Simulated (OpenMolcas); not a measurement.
**A workflow on GeH3F (fluorogermane)**

We compute a single-point energy (HF/ANO-RCC-MB), then the energy (CASSCF(2,2)/ANO-RCC-VTZP), then the energy (CASPT2(2,2)/ANO-RCC-VTZP) of GeH3F (fluorogermane). 

Program for the calculation: OpenMolcas 26.06.

## Step 1: Starting point

GeH3F: 5 atoms, total charge 0, spin state singlet. SMILES: `[F][GeH3]`. Geometry: relaxed at PBE0-D4/def2-TZVP.

Bond lengths: F1–Ge2 1.742 Å, Ge2–H3 1.533 Å, Ge2–H4 1.533 Å, Ge2–H5 1.533 Å. Angles: F1–Ge2–H3 106.2°, F1–Ge2–H4 106.2°, F1–Ge2–H5 106.3°, H3–Ge2–H4 112.5°, H3–Ge2–H5 112.5°, H4–Ge2–H5 112.5°.

## Step 2: The energy at HF/ANO-RCC-MB (DKH2) (run 1)

File step1.input:

```
&gateway
  coord
  5
  angstrom
  F       -1.046500       0.474300       1.162200
  Ge       0.068200      -0.041600      -0.072800
  H        1.331000      -0.512000       0.658600
  H       -0.627800      -1.178000      -0.831200
  H        0.325100       1.183600      -0.958100
  basis=ANO-RCC-MB
  group=NoSym

&seward

&scf
  prorbitals=1 1
```

Launch:

```sh
$ export MOLCAS_MEM=1860
$ pymolcas step1.input > step1.log
```

The log of the run (excerpt; [...] marks lines left out):

```text
--- Start Module: gateway ---
[...]
--- Stop Module: gateway /rc=_RC_ALL_IS_WELL_ ---
--- Start Module: seward ---
[...]
      Basis functions           26
--- Stop Module: seward /rc=_RC_ALL_IS_WELL_ ---
[...]
--- Start Module: scf ---
[...]
       Convergence after   8 Iterations
[...]
::    Total SCF energy                              -2198.2209582517
[...]
      Total spin, S                                     0.0000000000
[...]
      Total electronic charge=   44.000000
      Total            charge=   -0.000000
[...]
      Dipole Moment (debye):
      Origin of the operator (angstrom)=   -0.1439    0.0565    0.1622
                   X=  1.5379E+00               Y= -7.1137E-01               Z= -1.7042E+00           Total=  2.4033E+00
      Quadrupole Moment (debye*angstrom):
[...]
--- Stop Module: scf /rc=_RC_ALL_IS_WELL_ ---
[...]
```

Run time: 4.2 s. Hardware: 1 thread of AMD EPYC 7R43 (Zen 3), shared host; peak memory 0.41 GiB.

## Step 3: The energy at CASSCF(2,2)/ANO-RCC-VTZP (DKH2, RICD fitting) (run 2)

File step2.input:

```
* FGeH3 CASSCF

&gateway
  coord
  5
  angstrom
  F       -1.046500       0.474300       1.162200
  Ge       0.068200      -0.041600      -0.072800
  H        1.331000      -0.512000       0.658600
  H       -0.627800      -1.178000      -0.831200
  H        0.325100       1.183600      -0.958100
  basis
  ANO-RCC-MB
  group
  NoSym

&seward

&rasscf
  fileorb
  $CurrDir/step1.ScfOrb
  alter
  1
  1 23 25
  spin
  1
  nactel
  2 0 0
  inactive
  21
  ras2
  2
  orblisting
  Nothing
>>> COPY $Project.RunFile RUNFIL1
>>> COPY $Project.RasOrb INPORB

&gateway
  coord
  5
  angstrom
  F       -1.046500       0.474300       1.162200
  Ge       0.068200      -0.041600      -0.072800
  H        1.331000      -0.512000       0.658600
  H       -0.627800      -1.178000      -0.831200
  H        0.325100       1.183600      -0.958100
  basis
  ANO-RCC-VTZP
  group
  NoSym
  ricd

&seward
>>> COPY $Project.RunFile RUNFIL2

&expbas

&rasscf
  fileorb
  $Project.ExpOrb
  spin
  1
  nactel
  2 0 0
  inactive
  21
  ras2
  2
  orblisting
  Nothing
```

Launch:

```sh
$ export MOLCAS_MEM=1860
$ pymolcas step2.input > step2.log
```

The log of the run (excerpt; [...] marks lines left out):

```text
--- Start Module: gateway ---
[...]
--- Stop Module: gateway /rc=_RC_ALL_IS_WELL_ ---
[...]
      Basis functions           26
[...]
      Number of active orbitals                  2
[...]
      Spin quantum number                      0.0
[...]
      Active orbitals                            2
[...]
      Number of CSFs                             3
[...]
      Number of root(s) required                 1
[...]
      Convergence after 11 iterations
[...]
      printout of CI-coefficients larger than  0.05 for root  1
      energy=   -2198.235402
      conf/sym  11     Coeff  Weight
             1  20   0.99327 0.98658
             3  02  -0.11583 0.01342
      Natural orbitals and occupation numbers for root  1
      sym 1:   1.973168   0.026832
      ************************************************************************************************************************
      *                                                    Final results                                                     *
[...]
::    RASSCF root number  1 Total energy:  -2198.23540240
[...]
      Basis functions          115
[...]
--- Start Module: expbas ---
[...]
--- Stop Module: expbas /rc=_RC_ALL_IS_WELL_ ---
--- Start Module: rasscf ---
[...]
      Convergence after 14 iterations
[...]
      Natural orbitals and occupation numbers for root  1
      sym 1:   1.978843   0.021157
      ************************************************************************************************************************
      *                                                    Final results                                                     *
[...]
::    RASSCF root number  1 Total energy:  -2198.39375219
[...]
      Total electronic charge=   44.000000
      Total            charge=   -0.000000
[...]
      Dipole Moment (debye):
      Origin of the operator (angstrom)=   -0.1439    0.0565    0.1622
                   X=  1.6683E+00               Y= -7.6526E-01               Z= -1.7300E+00           Total=  2.5222E+00
      Quadrupole Moment (debye*angstrom):
[...]
--- Stop Module: rasscf /rc=_RC_ALL_IS_WELL_ ---
[...]
```

Wall time 28 s (1 thread of AMD EPYC 7R43 (Zen 3), shared host); peak memory 0.41 GiB.

## Step 4: A single-point energy at CASPT2(2,2)/ANO-RCC-VTZP (DKH2, RICD fitting, ipea shift 0.25 Eh, pt2 variant SS) (run 3)

File step3.inp:

```
&gateway
 coord
 5
 angstrom
 F       -1.046500       0.474300       1.162200
 Ge       0.068200      -0.041600      -0.072800
 H        1.331000      -0.512000       0.658600
 H       -0.627800      -1.178000      -0.831200
 H        0.325100       1.183600      -0.958100
 basis=ANO-RCC-VTZP
 group=NoSym
 ricd

&seward

&rasscf
 fileorb=$CurrDir/step2.RasOrb
 spin=1
 nactel=2 0 0
 inactive=21
 ras2=2
 orblisting=Nothing

&caspt2
 imaginary=0.2
```

Launch:

```sh
$ export MOLCAS_MEM=1860
$ pymolcas step3.inp > step3.log
```

The log of the run (excerpt; [...] marks lines left out):

```text
--- Start Module: gateway ---
[...]
--- Stop Module: gateway /rc=_RC_ALL_IS_WELL_ ---
[...]
      Basis functions          115
[...]
--- Start Module: rasscf ---
[...]
      Number of active orbitals                  2
[...]
      Spin quantum number                      0.0
[...]
      Active orbitals                            2
[...]
      Number of CSFs                             3
[...]
      Number of root(s) required                 1
[...]
      Convergence after  4 iterations
[...]
      printout of CI-coefficients larger than  0.05 for root  1
      energy=   -2198.393752
      conf/sym  11     Coeff  Weight
             1  20   0.99470 0.98942
             3  02  -0.10285 0.01058
      Natural orbitals and occupation numbers for root  1
      sym 1:   1.978844   0.021156
      ************************************************************************************************************************
      *                                                    Final results                                                     *
[...]
::    RASSCF root number  1 Total energy:  -2198.39375219
[...]
      Total electronic charge=   44.000000
      Total            charge=   -0.000000
[...]
      Dipole Moment (debye):
      Origin of the operator (angstrom)=   -0.1439    0.0565    0.1622
                   X=  1.6683E+00               Y= -7.6526E-01               Z= -1.7300E+00           Total=  2.5222E+00
      Quadrupole Moment (debye*angstrom):
[...]
--- Stop Module: rasscf /rc=_RC_ALL_IS_WELL_ ---
[...]
--- Start Module: caspt2 ---
[...]
      E2 (Variational):          -0.3578802537
      Total energy:           -2198.7516324394
[...]
      Reference weight:           0.91822
[...]
::    CASPT2 Root  1     Total energy:  -2198.75163244
[...]
--- Stop Module: caspt2 /rc=_RC_ALL_IS_WELL_ ---
[...]
```

It took 21 s on 1 thread of AMD EPYC 7R43 (Zen 3), shared host; peak memory 0.27 GiB.

## Step 5: What came out

| quantity | value |
| --- | --- |
| run 1, HF/ANO-RCC-MB: total energy | -2198.22096 Eh |
| run 1, HF/ANO-RCC-MB: dipole moment | 2.40 D |
| run 1, HF/ANO-RCC-MB: HOMO energy | -13.66 eV |
| run 1, HF/ANO-RCC-MB: LUMO energy | 5.23 eV |
| run 1, HF/ANO-RCC-MB: HOMO–LUMO gap | 18.90 eV |
| run 2, CASSCF(2,2)/ANO-RCC-VTZP: total energy | -2198.39375 Eh |
| run 2, CASSCF(2,2)/ANO-RCC-VTZP: dipole moment (CASSCF density) | 2.52 D |
| run 3, CASPT2(2,2)/ANO-RCC-VTZP: total energy | -2198.75163 Eh |
| run 3, CASPT2(2,2)/ANO-RCC-VTZP: dipole moment (CASSCF density) | 2.52 D |

**Reading.** Mulliken charges (run 1, HF/ANO-RCC-MB) run from -0.54 on F1 to +0.67 on Ge2. Mulliken charges (run 2, CASSCF(2,2)/ANO-RCC-VTZP) run from -0.61 on F1 to +1.46 on Ge2.
